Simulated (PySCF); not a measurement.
# AsH9OSi3: runs on many settings, part 2 of 2

PySCF 2.14.0. Atoms count from 0. The steps go on from the part before.

## 5. TDDFT and polarisability: PBE0/6-311G**

Job settings and geometry (Å):

```
{"job": {"kind": "uv", "xc": "PBE0", "basis": "6-311G**", "nstates": 3, "ntriplets": 5, "tda": false, "max_iter": 1, "grid": 0, "scf": {"max_cycle": 76}}, "charge": 0, "multiplicity": 1}
Si    -2.085891     0.985127    -0.401028
O     -1.492163     0.369719     0.965918
Si    -0.513168    -0.710559     1.696266
As     0.767094    -1.742814     0.068167
Si     2.149541     0.067892    -0.388278
H     -3.529512     1.043975    -0.197171
H     -1.721378     0.090592    -1.509757
H     -1.465075     2.298993    -0.560537
H     -1.428870    -1.636751     2.378009
H      0.176633     0.105492     2.705243
H      1.720552    -2.328283     1.082598
H      3.269358    -0.352937    -1.247050
H      1.400782     1.096203    -1.124277
H      2.751420     0.712879     0.789756
```

With the program's defaults for keys left out, this is: TDDFT PBE0/6-311G**, vertical, gas phase, core orbitals frozen in the response.

The program printed:

```text
final grid: 13992 points
cycle   1  E = -3184.1999640625  dE = -2.095e+00  |g| = 1.736e+00  |ddm| = 2.890e+00
cycle   2  E = -3183.9553950085  dE =  2.446e-01  |g| = 1.547e+00  |ddm| = 1.738e+00
cycle   3  E = -3184.2530137148  dE = -2.976e-01  |g| = 6.797e-01  |ddm| = 1.651e+00
cycle   4  E = -3184.3316275357  dE = -7.861e-02  |g| = 1.074e-01  |ddm| = 4.581e-01
cycle   5  E = -3184.3322618706  dE = -6.343e-04  |g| = 3.231e-02  |ddm| = 5.808e-02
cycle   6  E = -3184.3323832557  dE = -1.214e-04  |g| = 5.440e-03  |ddm| = 2.394e-02
cycle   7  E = -3184.3323892426  dE = -5.987e-06  |g| = 1.368e-03  |ddm| = 7.688e-03
cycle   8  E = -3184.3323898563  dE = -6.137e-07  |g| = 3.424e-04  |ddm| = 2.190e-03
cycle   9  E = -3184.3323898939  dE = -3.756e-08  |g| = 6.992e-05  |ddm| = 4.441e-04
cycle  10  E = -3184.3323898951  dE = -1.187e-09  |g| = 1.912e-05  |ddm| = 8.141e-05
cycle  11  E = -3184.3323898952  dE = -9.186e-11  |g| = 3.956e-06  |ddm| = 2.297e-05
converged SCF energy = -3184.3323898952

Static polarisability (au): isotropic 105.103, principal 92.202 102.487 120.619

Singlet excitations
state   eV       nm        f      main configurations
  1   5.7590    215.3   0.03816   H->L 0.96
  2   6.3667    194.7   0.07726   H->L+1 0.81, H->L+2 0.15
  3   6.5173    190.2   0.01158   H->L+2 0.56, H-1->L 0.38

Triplet excitations (Tamm-Dancoff, eV): 5.1523 5.5078 5.9010 6.1006 6.1394
```

Wall time 25 s (1 thread of Arm Neoverse V1, shared host); peak memory 0.85 GiB.

Diagnosis: The SCF converged, but the response equations did not within 1 iteration. The remedy is to allow more iterations. Numbers from the part that failed are no properties of the molecule.

## 6. Ultraviolet spectrum: LC-wPBE/pcseg-1 in dichloromethane

Same as in step 5 but for these lines:

```diff
@@ -1,2 +1,2 @@
-{"job": {"kind": "uv", "xc": "PBE0", "basis": "6-311G**", "nstates": 3, "ntriplets": 5, "tda": false, "max_iter": 1, "grid": 0, "scf": {"max_cycle": 76}}, "charge": 0, "multiplicity": 1}
+{"job": {"kind": "uv", "xc": "LC-wPBE", "basis": "pcseg-1", "solvent": "dichloromethane", "nstates": 6, "ntriplets": 5, "tda": false, "scf": {"guess": "vsap", "conv": 1e-11}}, "charge": 0, "multiplicity": 1}
 Si    -2.085891     0.985127    -0.401028
```

Method: TDDFT LC-wPBE/pcseg-1, vertical, IEF-PCM dichloromethane (non-equilibrium linear response), core orbitals frozen in the response.

The program printed:

```text
final grid: 108408 points
cycle   1  E = -3183.1746555540  dE = -9.087e-02  |g| = 2.119e+00  |ddm| = 5.119e+00
cycle   2  E = -3183.1319164966  dE =  4.274e-02  |g| = 2.295e+00  |ddm| = 3.958e+00
cycle   3  E = -3184.1437008109  dE = -1.012e+00  |g| = 1.172e-01  |ddm| = 1.438e+00
cycle   4  E = -3184.1494774869  dE = -5.777e-03  |g| = 4.231e-02  |ddm| = 2.628e-01
cycle   5  E = -3184.1500527930  dE = -5.753e-04  |g| = 7.147e-03  |ddm| = 8.076e-02
cycle   6  E = -3184.1501001990  dE = -4.741e-05  |g| = 1.592e-03  |ddm| = 3.401e-02
cycle   7  E = -3184.1501022242  dE = -2.025e-06  |g| = 4.543e-04  |ddm| = 6.118e-03
cycle   8  E = -3184.1501024197  dE = -1.955e-07  |g| = 1.224e-04  |ddm| = 1.724e-03
cycle   9  E = -3184.1501024239  dE = -4.194e-09  |g| = 3.101e-05  |ddm| = 5.561e-04
cycle  10  E = -3184.1501024250  dE = -1.112e-09  |g| = 7.800e-06  |ddm| = 1.565e-04
cycle  11  E = -3184.1501024250  dE = -6.457e-11  |g| = 2.120e-06  |ddm| = 3.604e-05
cycle  12  E = -3184.1501024250  dE =  5.457e-12  |g| = 7.412e-07  |ddm| = 8.235e-06
converged SCF energy = -3184.1501024250

Static polarisability (au): isotropic 126.479, principal 111.286 124.703 143.449

Singlet excitations
state   eV       nm        f      main configurations
  1   6.3323    195.8   0.06987   H->L 0.74
  2   7.0343    176.3   0.09091   H->L+1 0.71, H->L+3 0.09
  3   7.1796    172.7   0.02242   H->L+2 0.73
  4   7.2881    170.1   0.12406   H-1->L 0.58, H->L+1 0.11, H->L+3 0.10
  5   7.5279    164.7   0.05727   H-2->L 0.42, H->L+3 0.27
  6   7.8082    158.8   0.23903   H-2->L 0.33, H->L+3 0.30, H-1->L 0.08

Triplet excitations (Tamm-Dancoff, eV): 5.6116 5.9875 6.5365 6.7513 6.9518
```

Run time: 23 s. Hardware: 1 thread of Arm Neoverse V1, shared host; peak memory 0.78 GiB.

Frontier orbitals and where they lie:

```csv
orbital,eV,atoms
HOMO−3,-11.91,"As3 23 %, Si4 14 %, O1 14 %"
HOMO−2,-11.34,"O1 37 %, H7 13 %, Si0 10 %"
HOMO−1,-10.81,"As3 33 %, O1 15 %, Si2 13 %"
HOMO,-9.85,"As3 70 %, Si2 8 %, Si4 6 %"
LUMO,1.73,"Si2 35 %, Si0 24 %, As3 15 %"
LUMO+1,2.21,"Si4 49 %, As3 29 %, Si2 9 %"
LUMO+2,2.56,"As3 31 %, Si4 20 %, H10 14 %"
```

With each of the 6 states as a Gaussian band of 0.4 eV half-width at 1/e, the curve within the window shown has maxima at 163 nm (ε 13,000) L/(mol cm). Beyond the last state computed it falls off for lack of states. The curve at chosen wavelengths:

nm, ε (L/mol/cm) and a bar:
```
      153       5879 #############
      156       9615 ######################
      158      11573 ##########################
      161      13039 ##############################
      163      13173 ##############################
      166      12764 #############################
      168      12338 ############################
      171      11473 ##########################
      173      10632 ########################
      176       8922 ####################
      178       7600 #################
      181       5693 #############
      183       4664 ##########
      186       3653 ########
      188       3317 #######
      191       3145 #######
      193       3118 #######
      196       3019 ######
      198       2852 ######
      201       2443 #####
      203       2098 ####
      206       1552 ###
      208       1211 ##
      211        782 #
      213        561 #
      216        321
```

Further results of this job:

```csv
property,computed
dipole moment (D),0.81
polarisability (Å³),18.74
HOMO–LUMO gap (eV),11.58
−ε(HOMO) (eV),9.85
```

## 7. Comparing the runs: spin-spin couplings

Couplings (Hz), each a mean over the pairs like the one named, with basis size and wall time:

```csv
run,Si2–H8,Si0–H5,Si4–H11,Si4–H10,Si2–H10,O1–Si2,O1–H8,functions,time
OPBE/def2-SVP,-194.2,-185.6,-173.2,9.3,7.2,-9.8,-8.5,145,37 s
HF/def2-SVPD,-206.8,-194.2,-189.7,16.1,14.4,11.5,-12.8,205,49 s
```

## 8. Results

This closing draws on all 2 parts.

| quantity | value |
| --- | --- |
| largest coupling of the table (OPBE/def2-SVP) | ¹J(Si,H) Si2–H8, -194.2 Hz (mean over like pairs) |
| lowest singlet (LC-wPBE/pcseg-1) | 6.33 eV (196 nm), f = 0.070 |
| brightest single state of those computed | state 6, 7.81 eV, f = 0.239 |
| lowest triplet | 5.61 eV |
| range of J(Si2,H8), mean over like pairs | -206.8 to -194.2 Hz |
| property runs in this session | 5, of which 1 failed and 1 gave unsound results |

What this shows: Single values in the summary come from the first sound run of each kind (OPBE/def2-SVP; LC-wPBE/pcseg-1), which need not be the best level. In the run at OPBE/def2-SVP, the largest coupling of the table is Si2–H8 (mean over like pairs), -194.2 Hz, of which the Fermi-contact term gives -194.4 Hz. Couplings across rotatable bonds belong to this one conformer; where others are populated, the observed values are averages. The lowest singlet, at 6.33 eV, is HOMO→LUMO 0.74 and is bright; of the 6 states computed, the strongest absorption comes from state 6 at 7.81 eV (the last computed, so partners may be missing). The lowest triplet lies 0.72 eV below the lowest singlet (triplets in Tamm-Dancoff, singlets in full TDDFT). The basis of LC-wPBE/pcseg-1 has no diffuse functions, so Rydberg states are missing and the high states are unreliable. The coupling Si2–H8, as a mean over pairs of its kind, runs from -206.8 Hz (HF/def2-SVPD) to -194.2 Hz (OPBE/def2-SVP). Spin-orbit coupling is left out, which matters for shieldings and couplings at and beside the heavy atoms. Couplings from bases without tight functions are rough.
